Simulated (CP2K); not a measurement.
**A workflow on CH3FOSn (SMILES C[O][Sn][F])**

Wanted: a geometry optimisation (GFN2-xTB), then the harmonic vibrations of CH3FOSn. 

The results are computed with CP2K 2026.2.

3 further runs of the same task are left out: 1 that didn't finish, 2 set aside as unsound or not needed.

**1. Starting point**

CH3FOSn has 7 atoms, charge 0, and is taken as a singlet. As SMILES, `C[O][Sn][F]`. All atoms were displaced at random from a relaxed shape. The run starts from this shape.

Bond lengths: C1–O2 1.451 Å, O2–Sn3 1.986 Å, Sn3–F4 2.096 Å, C1–H5 1.057 Å, C1–H6 1.113 Å, C1–H7 1.131 Å. Angles: C1–O2–Sn3 159.1°, O2–Sn3–F4 106.5°, O2–C1–H5 109.2°, O2–C1–H6 108.1°, O2–C1–H7 110.4°, H5–C1–H6 110.7°, H5–C1–H7 110.7°, H6–C1–H7 107.7°.

**2. A structure relaxation at GFN2-xTB (run 1)**

job.inp

```
&GLOBAL
  PROJECT_NAME job
  RUN_TYPE GEO_OPT
  PRINT_LEVEL LOW
&END GLOBAL
&MOTION
  &GEO_OPT
    OPTIMIZER LBFGS
    MAX_ITER 100
    MAX_FORCE 1.0E-04
    RMS_FORCE 6.7E-05
  &END GEO_OPT
  ! extra output
  &PRINT
    &TRAJECTORY
      &EACH
        GEO_OPT 1
      &END EACH
    &END TRAJECTORY
    &FORCES ON
      &EACH
        GEO_OPT 1
      &END EACH
    &END FORCES
    &RESTART OFF
    &END RESTART
    &RESTART_HISTORY OFF
    &END RESTART_HISTORY
  &END PRINT
&END MOTION
&FORCE_EVAL
  METHOD QUICKSTEP
  &DFT
    CHARGE 0
    MULTIPLICITY 1
    &QS
      METHOD XTB
      EPS_DEFAULT 1.0E-10
      &XTB
        GFN_TYPE TBLITE
        &TBLITE
          METHOD GFN2
        &END TBLITE
        CHECK_ATOMIC_CHARGES F
      &END XTB
    &END QS
    ! no periodic images
    &POISSON
      PERIODIC NONE
      POISSON_SOLVER ANALYTIC
    &END POISSON
    &SCF
      SCF_GUESS ATOMIC
      EPS_SCF 1.0E-07
      MAX_SCF 150
      ADDED_MOS 8
      &DIAGONALIZATION
        ALGORITHM STANDARD
      &END DIAGONALIZATION
      &MIXING
        METHOD DIRECT_P_MIXING
        ALPHA 0.4
      &END MIXING
    &END SCF
    ! extra output
    &PRINT
      &MOMENTS
        PERIODIC F
        REFERENCE COM
        MAX_MOMENT 1
      &END MOMENTS
      &MULLIKEN OFF
      &END MULLIKEN
      &HIRSHFELD OFF
      &END HIRSHFELD
    &END PRINT
  &END DFT
  ! structure
  &SUBSYS
    ! vacuum box
    &CELL
      ABC [angstrom] 10.6 12.4 9.8
      PERIODIC NONE
    &END CELL
    &COORD
      C      5.583344     7.720033     5.133166
      O      5.373781     6.403678     5.707659
      Sn     4.914982     4.473490     5.807766
      F      3.988529     3.986170     3.992235
      H      5.465755     7.664570     4.084036
      H      4.835134     8.413830     5.576528
      H      6.611471     8.108132     5.399434
    &END COORD
  &END SUBSYS
&END FORCE_EVAL
```

Launch:

```
$ OMP_NUM_THREADS=1 cp2k.psmp -i job.inp -o job.out
```

Log:

```text
CP2K| version string:                                       CP2K version 2026.2
[...]
 GLOBAL| Method name                                                        CP2K
[...]
 GLOBAL| Run type                                                        GEO_OPT
[...]
                             - Atoms:                                          7
[...]
                             - Spherical basis functions:                     24
[...]
 Number of electrons:                                                         24
[...]
  *** SCF run converged in    43 steps ***
[...]
 ENERGY| Total FORCE_EVAL ( QS ) energy [hartree]            -14.659935140102460
[...]
 OPT| Step number                                                              1
[...]
 OPT| Total energy [hartree]                                      -14.6620881194
[...]
 OPT| Step number                                                             12
[...]
 OPT| Total energy [hartree]                                      -14.6627076004
[...]
 OPT| Step number                                                             13
[...]
 OPT| Total energy [hartree]                                      -14.6627084998
[...]
 ***                    GEOMETRY OPTIMIZATION COMPLETED                      ***
[...]
  *** SCF run converged in     1 steps ***
[...]
  Fermi energy:                                                -0.28778915324795
[...]
 TB_DIPOLE| Moment [Debye]          1.10896105      -0.11839884       2.75581198
 TB_DIPOLE| Derivative [a.u.]       0.00000000       0.00000000       0.00000000
 ENERGY| Total FORCE_EVAL ( QS ) energy [hartree]            -14.662708499835977
[...]
```

Run time: 1.9 s. Hardware: 1 thread of Intel Xeon Platinum 8488C (Sapphire Rapids), shared host; peak memory 0.19 GiB.

Step by step:

```csv
step,energy from the first frame kept (eV),largest force (eV/Å)
1,0.0000,0.5097
2,-0.0072,0.2885
3,-0.0133,0.1814
4,-0.0150,0.1104
5,-0.0155,0.1559
6,-0.0158,0.0376
7,-0.0159,0.0287
8,-0.0162,0.0426
9,-0.0164,0.0636
10,-0.0167,0.0323
11,-0.0168,0.0438
12,-0.0169,0.0419
13,-0.0169,0.0054
14,-0.0169,0.0054
```

After the run. Bond lengths: C1–O2 1.411 Å, O2–Sn3 1.997 Å, Sn3–F4 2.094 Å, C1–H5 1.091 Å, C1–H6 1.092 Å, C1–H7 1.092 Å. Angles: C1–O2–Sn3 160.0°, O2–Sn3–F4 106.1°, O2–C1–H5 110.9°, O2–C1–H6 109.6°, O2–C1–H7 109.1°, H5–C1–H6 109.0°, H5–C1–H7 109.2°, H6–C1–H7 109.0°.

**3. Vibrational wavenumbers at GFN2-xTB (run 2)**

run.inp

```
&GLOBAL
  PROJECT run
  RUN_TYPE VIBRATIONAL_ANALYSIS
  PRINT_LEVEL LOW
&END GLOBAL

&VIBRATIONAL_ANALYSIS
  DX 0.02
  INTENSITIES T
  NPROC_REP 1
  &PRINT
    &PROGRAM_RUN_INFO ON
    &END PROGRAM_RUN_INFO
  &END PRINT
&END VIBRATIONAL_ANALYSIS

&FORCE_EVAL
  METHOD QUICKSTEP
  &DFT
    &QS
      METHOD XTB
      EPS_DEFAULT 1.0E-10
      &XTB
        GFN_TYPE TBLITE
        &TBLITE
          METHOD GFN2
        &END TBLITE
        CHECK_ATOMIC_CHARGES F
      &END XTB
    &END QS
    &POISSON
      PERIODIC NONE
      POISSON_SOLVER ANALYTIC
    &END POISSON
    &SCF
      SCF_GUESS ATOMIC
      EPS_SCF 1.0E-08
      MAX_SCF 150
      ADDED_MOS 8
      &DIAGONALIZATION
        ALGORITHM STANDARD
      &END DIAGONALIZATION
      &MIXING
        METHOD DIRECT_P_MIXING
        ALPHA 0.4
      &END MIXING
    &END SCF
    &PRINT
      &MOMENTS
        PERIODIC F
        REFERENCE COM
        MAX_MOMENT 1
      &END MOMENTS
      &MULLIKEN OFF
      &END MULLIKEN
      &HIRSHFELD OFF
      &END HIRSHFELD
    &END PRINT
  &END DFT
  &SUBSYS
    &CELL
      ABC 10.6 12.4 9.8
      PERIODIC NONE
    &END CELL
    &COORD
      C      5.587644     7.715274     5.138625
      O      5.415721     6.424426     5.680726
      Sn     4.905125     4.497972     5.814694
      F      4.012265     4.006405     3.985307
      H      5.470223     7.700288     4.054340
      H      4.846762     8.393596     5.566220
      H      6.587735     8.077557     5.387388
    &END COORD
  &END SUBSYS
&END FORCE_EVAL
```

Launch:

```
$ OMP_NUM_THREADS=1 cp2k.psmp -i run.inp > run.out 2>&1
```

Log:

```text
CP2K| version string:                                       CP2K version 2026.2
[...]
 GLOBAL| Method name                                                        CP2K
[...]
 GLOBAL| Run type                                           VIBRATIONAL_ANALYSIS
[...]
                             - Atoms:                                          7
[...]
                             - Spherical basis functions:                     24
[...]
  Dipole moment [Debye]
    X=    0.00016284 Y=    0.00226077 Z=   -0.00144870     Total=     0.00269004
 VIB|
[...]
 VIB|Frequency (cm^-1)  3.6561344906E+01    6.1822671929E+01    1.6273912917E+02
 VIB|IR int (KM/Mole)   8.4035228742E-01    4.7867577411E+00    1.5729871660E+01
[...]
 VIB|Frequency (cm^-1)  1.4013143343E+03    1.4731816117E+03    1.4772294356E+03
 VIB|IR int (KM/Mole)   3.0673131981E+01    3.2603332368E+00    3.5523001347E+00
[...]
 VIB|Frequency (cm^-1)  2.9426687033E+03    2.9496172710E+03    2.9618590221E+03
 VIB|IR int (KM/Mole)   3.9096387095E+01    3.4522141134E+01    1.6461542851E+01
[...]
```

Wall time 4.2 s (1 thread of Intel Xeon Platinum 8488C (Sapphire Rapids), shared host); peak memory 0.19 GiB.

**4. Results**

| quantity | value |
| --- | --- |
| run 1, GFN2-xTB: total energy at the end | -14.66271 Eh |
| run 1, GFN2-xTB: dipole moment (from atomic charges alone) | 2.97 D |
| run 2, GFN2-xTB: lowest harmonic wavenumber | 37 cm⁻¹ |
| run 2, GFN2-xTB: highest harmonic wavenumber | 2962 cm⁻¹ |
| run 2, GFN2-xTB: zero-point energy | 105.8 kJ/mol |

The dipole (run 1, GFN2-xTB) comes from point charges on the atoms alone, without atomic dipoles, so it is partial. The optimisation (run 1, GFN2-xTB) took 13 steps and changed the energy by -0.075 eV. All 15 modes (run 2, GFN2-xTB) are real, so the shape is a minimum at this level.
